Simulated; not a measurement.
The system is WAu.

```
W Au
1.0
     0.00000    2.74798    2.74798
     2.74798    0.00000    2.74798
     2.74798    2.74798    0.00000
W Au
1 1
Direct
  0.00000 0.00000 0.00000
  0.75000 0.75000 0.75000
```

The cell was built by a generator and needn't be a form met in nature.

```yaml
Program: an electronic-structure code
Task: relaxation of cell and atoms
Functional: revPBE
Dispersion: D4
Potentials_or_basis: built-in PAW
Cutoff: "420 eV (not typed: the program's choice for these potentials)"
k_mesh: 8 × 8 × 8
Occupations: fermi-dirac, width 0.05 eV
Spin: no spin polarisation
```

At the start: volume 20.75 Å³/atom.

Q: Where does the relaxation end?

A: It ends after 5 steps and the volume is 23.89 Å³/atom (+15.1 %); space group F-43m (No. 216, to 0.05 Å).

Step by step:
```
step  energy change (eV)  largest force (eV/Å)  volume (Å³)
   1              0.0000                0.0000        41.50
   2             -0.4660                0.0000        47.87
   3             -0.4661                0.0000        47.80
   4             -0.4661                0.0000        47.78
   5             -0.4684                0.0000        47.78
```

Final structure:
```yaml
crystal:
  lattice:
    - [0.00000, 2.88004, 2.88004]
    - [2.88004, 0.00000, 2.88004]
    - [2.88004, 2.88004, 0.00000]
  atoms:
    - { symbol: W, position: [0.00000, 0.00000, 0.00000] }
    - { symbol: Au, position: [0.75000, 0.75000, 0.75000] }
```

Caveat: the volume moved by over 15 %; the plane-wave basis is chosen anew once the cell has moved, so the energies of steps on either side of that aren't comparable; pairwise dispersion overbinds metals, which lowers pressure and volume; the PAW data sets come from PBE, with cores solved anew for the run's functional, which leaves a small shift of forces and pressure.

The revPBE+D4 cell relaxation behind this (2 atoms in its input) took 7.5 s on 2 threads of Arm Neoverse V2, with a peak memory of 0.32 GiB. Launch command: `dft run input.yaml --threads 2 --pin off --max-ram 5632MiB --backend cpu --events-out ev --progress --plain --runs-dir out`. The host was shared, so the time is rough. The program was a development build.
